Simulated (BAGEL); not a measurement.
# C2H6FSi (SMILES [CH2][SiH](C)F): UHF/6-31G(d) (density fitting with qzvpp-jkfit, spherical functions)

Aim: the vertical ionisation energy of C2H6FSi at UHF/6-31G* (density fitting with qzvpp-jkfit, spherical functions), from 2 runs. 

The results are computed with BAGEL 1.2.2.

**1. The system as given**

C2H6FSi: 10 atoms, total charge 0, spin state doublet. SMILES: `[CH2][SiH](C)F`. The coordinates come from a PBE0-D4/def2-TZVP relaxation. This is one conformer, not always the lowest.

Bond lengths: C1–Si2 1.834 Å, Si2–C3 1.856 Å, Si2–F4 1.607 Å, C1–H5 1.086 Å, C1–H6 1.086 Å, Si2–H7 1.489 Å, C3–H8 1.092 Å, C3–H9 1.094 Å, C3–H10 1.092 Å. Some angles: C1–Si2–C3 112.1°, C1–Si2–F4 108.2°, C3–Si2–F4 109.3°, C1–Si2–H7 110.8°, C3–Si2–H7 110.4°, F4–Si2–H7 105.8°, Si2–C1–H5 122.7°, Si2–C1–H6 122.6°, Si2–C3–H8 111.2°, Si2–C3–H9 110.2°.

**2. A single-point energy at UHF/6-31G(d) (density fitting with qzvpp-jkfit, spherical functions)**

calc.json

```json
{ "bagel": [

{
  "title": "molecule",
  "basis": "6-31gs.json",
  "df_basis": "qzvpp-jkfit",
  "angstrom": true,
  "geometry": [
    { "atom": "C", "xyz": [   -1.099600,    1.283300,   -0.238500 ] },
    { "atom": "Si", "xyz": [   -0.130700,   -0.223700,   -0.630300 ] },
    { "atom": "C", "xyz": [    0.977300,   -0.727100,    0.770800 ] },
    { "atom": "F", "xyz": [   -1.162200,   -1.414600,   -0.944400 ] },
    { "atom": "H", "xyz": [   -0.725600,    2.069700,    0.410500 ] },
    { "atom": "H", "xyz": [   -2.076000,    1.479800,   -0.671100 ] },
    { "atom": "H", "xyz": [    0.663100,   -0.034300,   -1.876000 ] },
    { "atom": "H", "xyz": [    0.402600,   -0.917400,    1.680000 ] },
    { "atom": "H", "xyz": [    1.700200,    0.065500,    0.983800 ] },
    { "atom": "H", "xyz": [    1.534100,   -1.632200,    0.518200 ] }
  ]
},
{
  "title": "uhf",
  "charge": 0,
  "nopen": 1
},
{
  "title": "print",
  "file": "orbitals.molden",
  "orbitals": true
}

]}
```

The basis set 6-31G* is read from a file made from the Basis Set Exchange's data (not shown).

Started as:

```
$ BAGEL_NUM_THREADS=1 BAGEL calc.json > calc.out
```

Log:

```text
* using 1 threads per process

  ===============================================================
  ===============================================================

  *** Geometry ***

  { "atom" : "C", "xyz" : [     -2.077943,      2.425086,     -0.450700 ] },
  { "atom" : "Si", "xyz" : [     -0.246987,     -0.422732,     -1.191094 ] },
  { "atom" : "C", "xyz" : [      1.846829,     -1.374020,      1.456601 ] },
  { "atom" : "F", "xyz" : [     -2.196240,     -2.673207,     -1.784657 ] },
  { "atom" : "H", "xyz" : [     -1.371185,      3.911166,      0.775733 ] },
  { "atom" : "H", "xyz" : [     -3.923071,      2.796417,     -1.268195 ] },
  { "atom" : "H", "xyz" : [      1.253077,     -0.064818,     -3.545126 ] },
  { "atom" : "H", "xyz" : [      0.760804,     -1.733635,      3.174740 ] },
  { "atom" : "H", "xyz" : [      3.212912,      0.123777,      1.859113 ] },
  { "atom" : "H", "xyz" : [      2.899029,     -3.084411,      0.979256 ] },

  Number of auxiliary basis functions:      463

  Since a DF basis is specified, we compute 2- and 3-index integrals:
    o Being stored without compression. Storage requirement is 0.019 GB

  Number of basis functions:       72
  Number of electrons      :       41

    * METHOD: MOLECULE                             0.21

  *** Open-shell HF ***

  === Nuclear Repulsion ===
   169.2425659683

      * DIIS with orbital gradients will be used.

  === UHF iteration (6-31gs.json) ===
      0       -467.44140971          0.03846903           0.08
      1       -467.57421209          0.02084681           0.08
      2       -467.60447885          0.01208842           0.08
      3       -467.61906290          0.00104187           0.08
      4       -467.61941660          0.00033989           0.08
      5       -467.61948132          0.00011106           0.08
      6       -467.61951070          0.00004959           0.08
      7       -467.61951775          0.00002025           0.08
      8       -467.61951871          0.00000900           0.08
      9       -467.61951889          0.00000266           0.08
     10       -467.61951889          0.00000110           0.08
     11       -467.61951889          0.00000053           0.08
     12       -467.61951889          0.00000019           0.08
     13       -467.61951889          0.00000007           0.08
     14       -467.61951889          0.00000003           0.08
     15       -467.61951889          0.00000002           0.08
     16       -467.61951889          0.00000001           0.08
    * SCF iteration converged.

    * S^2 (UHF) is 0.7599

    * Permanent dipole moment:
           (   -0.347754,    -0.576802,    -0.382401) a.u.

    * METHOD: UHF                                  1.52

    * METHOD: PRINT                                0.01

  ===============================================================
```

Wall time 1.9 s (1 thread of Arm Neoverse V1, shared host); peak memory 0.099 GiB.

**3. The singlet cation**

job.json

```json
{ "bagel": [

{
  "title": "molecule",
  "basis": "6-31gs.json",
  "df_basis": "qzvpp-jkfit",
  "angstrom": true,
  "geometry": [
    { "atom": "C", "xyz": [      -1.099600,       1.283300,      -0.238500 ] },
    { "atom": "Si", "xyz": [      -0.130700,      -0.223700,      -0.630300 ] },
    { "atom": "C", "xyz": [       0.977300,      -0.727100,       0.770800 ] },
    { "atom": "F", "xyz": [      -1.162200,      -1.414600,      -0.944400 ] },
    { "atom": "H", "xyz": [      -0.725600,       2.069700,       0.410500 ] },
    { "atom": "H", "xyz": [      -2.076000,       1.479800,      -0.671100 ] },
    { "atom": "H", "xyz": [       0.663100,      -0.034300,      -1.876000 ] },
    { "atom": "H", "xyz": [       0.402600,      -0.917400,       1.680000 ] },
    { "atom": "H", "xyz": [       1.700200,       0.065500,       0.983800 ] },
    { "atom": "H", "xyz": [       1.534100,      -1.632200,       0.518200 ] }
  ]
},

{
  "title": "hf",
  "charge": 1
},

{
  "title": "print",
  "file": "orbitals.molden",
  "orbitals": true
}

]}
```

The basis set 6-31G* is read from a file made from the Basis Set Exchange's data (not shown).

Started as:

```
$ BAGEL_NUM_THREADS=1 BAGEL job.json > job.out
```

Log:

```text
* using 1 threads per process

  ===============================================================
  ===============================================================

  *** Geometry ***

  { "atom" : "C", "xyz" : [     -2.077943,      2.425086,     -0.450700 ] },
  { "atom" : "Si", "xyz" : [     -0.246987,     -0.422732,     -1.191094 ] },
  { "atom" : "C", "xyz" : [      1.846829,     -1.374020,      1.456601 ] },
  { "atom" : "F", "xyz" : [     -2.196240,     -2.673207,     -1.784657 ] },
  { "atom" : "H", "xyz" : [     -1.371185,      3.911166,      0.775733 ] },
  { "atom" : "H", "xyz" : [     -3.923071,      2.796417,     -1.268195 ] },
  { "atom" : "H", "xyz" : [      1.253077,     -0.064818,     -3.545126 ] },
  { "atom" : "H", "xyz" : [      0.760804,     -1.733635,      3.174740 ] },
  { "atom" : "H", "xyz" : [      3.212912,      0.123777,      1.859113 ] },
  { "atom" : "H", "xyz" : [      2.899029,     -3.084411,      0.979256 ] },

  Number of auxiliary basis functions:      463

  Since a DF basis is specified, we compute 2- and 3-index integrals:
    o Being stored without compression. Storage requirement is 0.019 GB

  Number of basis functions:       72
  Number of electrons      :       41

    * METHOD: MOLECULE                             0.21

  *** RHF ***

  === Nuclear Repulsion ===
   169.2425659683

      * DIIS with orbital gradients will be used.

  === RHF iteration (6-31gs.json) ===
      0       -467.08949927          0.02083402           0.05
      1       -467.23414894          0.01191042           0.04
      2       -467.28784173          0.00194660           0.04
      3       -467.29003522          0.00053625           0.04
      4       -467.29023411          0.00018432           0.04
      5       -467.29027766          0.00006817           0.04
      6       -467.29028426          0.00002492           0.04
      7       -467.29028503          0.00001155           0.04
      8       -467.29028524          0.00000508           0.04
      9       -467.29028528          0.00000208           0.04
     10       -467.29028529          0.00000086           0.04
     11       -467.29028529          0.00000035           0.04
     12       -467.29028529          0.00000015           0.04
     13       -467.29028529          0.00000007           0.04
     14       -467.29028529          0.00000003           0.04
     15       -467.29028529          0.00000001           0.04
     16       -467.29028529          0.00000001           0.04
    * SCF iteration converged.

    * Permanent dipole moment:
           (    0.508898,    -2.764061,    -0.456406) a.u.

    * METHOD: HF                                   0.83

    * METHOD: PRINT                                0.01

  ===============================================================
```

Wall time 1.2 s (1 thread of Arm Neoverse V1, shared host); peak memory 0.099 GiB.

**4. Summary of results**

At UHF/6-31G* (density fitting with qzvpp-jkfit, spherical functions):

```
                                          quantity          value
                     doublet C2H6FSi: total energy  -467.61952 Eh
                    doublet C2H6FSi: dipole moment         1.97 D
                             doublet C2H6FSi: ⟨S²⟩          0.760
                      singlet cation: total energy  -467.29029 Eh
                       singlet cation: HOMO energy      -17.67 eV
                       singlet cation: LUMO energy       -7.38 eV
                     singlet cation: HOMO–LUMO gap       10.30 eV
vertical ionisation energy (to the singlet cation)       8.959 eV
```

In words: Removing an electron at fixed nuclei costs 8.96 eV (864 kJ/mol). Only the singlet of the ionised species was computed; a triplet could lie lower.
